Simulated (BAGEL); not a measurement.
**B3N3H6 (SMILES B1NBNBN1): HF/def2-SVP (density fitting with cc-pvqz-jkfit)**

What is the energy change on altering one bond length of B3N3H6 at HF/def2-SVP (density fitting with cc-pvqz-jkfit)? 

Program for the calculation: BAGEL 1.2.2.

6 further runs of the same task are left out: 5 that didn't finish, 1 set aside as unsound or not needed.

**1. Starting point**

B3N3H6 has 12 atoms, charge 0, and is taken as a singlet. As SMILES, `B1NBNBN1`. The coordinates come from a PBE0-D4/def2-TZVP relaxation. This is one conformer, not always the lowest.

Bond lengths: B1–N2 1.425 Å, N2–B3 1.425 Å, B3–N4 1.425 Å, N4–B5 1.425 Å, B1–N6 1.425 Å, B5–N6 1.425 Å, B1–H7 1.197 Å, N2–H8 1.006 Å, B3–H9 1.197 Å, N4–H10 1.006 Å, B5–H11 1.197 Å, N6–H12 1.006 Å. Some angles: B1–N2–B3 122.9°, N2–B1–N6 117.1°, N2–B3–N4 117.1°, B3–N4–B5 122.9°, N4–B5–N6 117.1°, B1–N6–B5 122.9°, B1–N2–H8 118.6°, B3–N2–H8 118.6°, N2–B1–H7 121.4°, N6–B1–H7 121.4°.

**2. A single-point energy at HF/def2-SVP (density fitting with cc-pvqz-jkfit)**

The input, input.json:

```json
{ "bagel" : [

{
  "title" : "molecule",
  "basis" : "svp",
  "df_basis" : "cc-pvqz-jkfit",
  "angstrom" : true,
  "geometry" : [
    { "atom" : "B", "xyz" : [      -0.725600,      -1.223220,       0.253660 ] },
    { "atom" : "N", "xyz" : [       0.524170,      -0.956610,       0.883320 ] },
    { "atom" : "B", "xyz" : [       1.265120,       0.238610,       0.655490 ] },
    { "atom" : "N", "xyz" : [       0.704960,       1.188460,      -0.246430 ] },
    { "atom" : "B", "xyz" : [      -0.539530,       0.984630,      -0.909140 ] },
    { "atom" : "N", "xyz" : [      -1.229160,      -0.231820,      -0.636840 ] },
    { "atom" : "H", "xyz" : [      -1.326890,      -2.236960,       0.463830 ] },
    { "atom" : "H", "xyz" : [       0.899850,      -1.642240,       1.516360 ] },
    { "atom" : "H", "xyz" : [       2.313570,       0.436330,       1.198680 ] },
    { "atom" : "H", "xyz" : [       1.210210,       2.040210,      -0.423070 ] },
    { "atom" : "H", "xyz" : [      -0.986620,       1.800580,      -1.662600 ] },
    { "atom" : "H", "xyz" : [      -2.110080,      -0.397960,      -1.093280 ] }
  ]
},

{ "title" : "hf" },

{ "title" : "print", "file" : "orbitals.molden", "orbitals" : true }

]}
```

Launch:

```sh
$ BAGEL_NUM_THREADS=1 BAGEL input.json > input.out
```

Log:

```text
* using 1 threads per process

  ===============================================================
  ===============================================================

  *** Geometry ***

  { "atom" : "B", "xyz" : [     -1.371185,     -2.311551,      0.479348 ] },
  { "atom" : "N", "xyz" : [      0.990538,     -1.807731,      1.669233 ] },
  { "atom" : "B", "xyz" : [      2.390730,      0.450908,      1.238697 ] },
  { "atom" : "N", "xyz" : [      1.332181,      2.245864,     -0.465685 ] },
  { "atom" : "B", "xyz" : [     -1.019564,      1.860681,     -1.718026 ] },
  { "atom" : "N", "xyz" : [     -2.322776,     -0.438076,     -1.203453 ] },
  { "atom" : "H", "xyz" : [     -2.507459,     -4.227242,      0.876512 ] },
  { "atom" : "H", "xyz" : [      1.700470,     -3.103384,      2.865505 ] },
  { "atom" : "H", "xyz" : [      4.372014,      0.824544,      2.265177 ] },
  { "atom" : "H", "xyz" : [      2.286965,      3.855438,     -0.799486 ] },
  { "atom" : "H", "xyz" : [     -1.864442,      3.402603,     -3.141859 ] },
  { "atom" : "H", "xyz" : [     -3.987473,     -0.752035,     -2.066000 ] },

  Number of auxiliary basis functions:      942

  Since a DF basis is specified, we compute 2- and 3-index integrals:
    o Being stored without compression. Storage requirement is 0.098 GB

  Number of basis functions:      114
  Number of electrons      :       42

    * METHOD: MOLECULE                             0.61

  *** RHF ***

  === Nuclear Repulsion ===
   198.4917023240

      * DIIS with orbital gradients will be used.

  === RHF iteration (svp) ===
      0       -240.64141787          0.01882453           0.13
      1       -240.89178324          0.01141841           0.13
      2       -240.97985271          0.00135116           0.13
      3       -240.98201361          0.00012428           0.12
      4       -240.98203064          0.00002078           0.12
      5       -240.98203116          0.00000683           0.12
      6       -240.98203123          0.00000217           0.12
      7       -240.98203124          0.00000066           0.13
      8       -240.98203124          0.00000015           0.12
      9       -240.98203124          0.00000006           0.13
     10       -240.98203124          0.00000001           0.13
    * SCF iteration converged.

    * Permanent dipole moment:
           (    0.000018,    -0.000026,     0.000042) a.u.

    * METHOD: HF                                   1.65

    * METHOD: PRINT                                0.02

  ===============================================================
```

Run time: 2.5 s. Hardware: 1 thread of AMD EPYC 9R45 (Zen 5), shared host; peak memory 0.29 GiB.

**3. The distorted shape at the same level**

The input, job.json:

```json
{ "bagel": [

{
  "title": "molecule",
  "basis": "svp",
  "df_basis": "cc-pvqz-jkfit",
  "angstrom": "true",
  "geometry": [
    { "atom": "B", "xyz": [      -0.424937,      -0.716319,       0.148569 ] },
    { "atom": "N", "xyz": [       0.824833,      -0.449709,       0.778229 ] },
    { "atom": "B", "xyz": [       1.565783,       0.745511,       0.550399 ] },
    { "atom": "N", "xyz": [       1.005623,       1.695361,      -0.351521 ] },
    { "atom": "B", "xyz": [      -0.238867,       1.491531,      -1.014231 ] },
    { "atom": "N", "xyz": [      -0.928497,       0.275081,      -0.741931 ] },
    { "atom": "H", "xyz": [      -1.326890,      -2.236960,       0.463830 ] },
    { "atom": "H", "xyz": [       1.200513,      -1.135339,       1.411269 ] },
    { "atom": "H", "xyz": [       2.614233,       0.943231,       1.093589 ] },
    { "atom": "H", "xyz": [       1.510873,       2.547111,      -0.528161 ] },
    { "atom": "H", "xyz": [      -0.685957,       2.307481,      -1.767691 ] },
    { "atom": "H", "xyz": [      -1.809417,       0.108941,      -1.198371 ] }
  ]
},

{
  "title": "hf"
},

{
  "title": "print",
  "file": "orbitals.molden",
  "orbitals": "true"
}

]}
```

Launch:

```sh
$ BAGEL_NUM_THREADS=1 BAGEL job.json > job.out
```

Log:

```text
* using 1 threads per process

  ===============================================================
  ===============================================================

  *** Geometry ***

  { "atom" : "B", "xyz" : [     -0.803015,     -1.353647,      0.280755 ] },
  { "atom" : "N", "xyz" : [      1.558708,     -0.849827,      1.470640 ] },
  { "atom" : "B", "xyz" : [      2.958901,      1.408812,      1.040103 ] },
  { "atom" : "N", "xyz" : [      1.900352,      3.203768,     -0.664278 ] },
  { "atom" : "B", "xyz" : [     -0.451393,      2.818585,     -1.916619 ] },
  { "atom" : "N", "xyz" : [     -1.754605,      0.519828,     -1.402046 ] },
  { "atom" : "H", "xyz" : [     -2.507459,     -4.227242,      0.876512 ] },
  { "atom" : "H", "xyz" : [      2.268641,     -2.145480,      2.666912 ] },
  { "atom" : "H", "xyz" : [      4.940184,      1.782448,      2.066584 ] },
  { "atom" : "H", "xyz" : [      2.855136,      4.813342,     -0.998080 ] },
  { "atom" : "H", "xyz" : [     -1.296271,      4.360507,     -3.340452 ] },
  { "atom" : "H", "xyz" : [     -3.419303,      0.205869,     -2.264593 ] },

  Number of auxiliary basis functions:      942

  Since a DF basis is specified, we compute 2- and 3-index integrals:
    o Being stored without compression. Storage requirement is 0.098 GB

  Number of basis functions:      114
  Number of electrons      :       42

    * METHOD: MOLECULE                             0.63

  *** RHF ***

  === Nuclear Repulsion ===
   196.7424937762

      * DIIS with orbital gradients will be used.

  === RHF iteration (svp) ===
      0       -240.56543578          0.01871381           0.13
      1       -240.81693218          0.01155542           0.13
      2       -240.90836508          0.00138740           0.13
      3       -240.91087705          0.00014376           0.13
      4       -240.91090402          0.00004248           0.13
      5       -240.91090587          0.00001435           0.13
      6       -240.91090616          0.00000430           0.13
      7       -240.91090619          0.00000145           0.13
      8       -240.91090619          0.00000051           0.13
      9       -240.91090619          0.00000015           0.13
     10       -240.91090619          0.00000006           0.13
     11       -240.91090619          0.00000002           0.13
     12       -240.91090619          0.00000001           0.12
    * SCF iteration converged.

    * Permanent dipole moment:
           (   -0.303583,    -0.511867,     0.106166) a.u.

    * METHOD: HF                                   1.90

    * METHOD: PRINT                                0.02

  ===============================================================
```

Run time: 2.7 s. Hardware: 1 thread of AMD EPYC 9R45 (Zen 5), shared host; peak memory 0.29 GiB.

**4. Outcome**

Level: HF/def2-SVP (density fitting with cc-pvqz-jkfit).

| quantity | value |
| --- | --- |
| first shape: total energy | -240.98203 Eh |
| first shape: dipole moment | 0.00 D |
| first shape: HOMO energy | -11.11 eV |
| first shape: LUMO energy | 4.36 eV |
| first shape: HOMO–LUMO gap | 15.46 eV |
| distorted shape: total energy | -240.91091 Eh |
| distorted shape: dipole moment | 1.54 D |
| distorted shape: HOMO energy | -10.64 eV |
| distorted shape: LUMO energy | 4.08 eV |
| distorted shape: HOMO–LUMO gap | 14.72 eV |
| energy change with the B1–H7 bond stretched from 1.197 to 1.796 Å | 1.935 eV |

What this shows: With the B1–H7 bond stretched from 1.197 to 1.796 Å the energy rises by 1.94 eV (187 kJ/mol). The first shape isn't relaxed at this level, so the change isn't measured from a minimum.
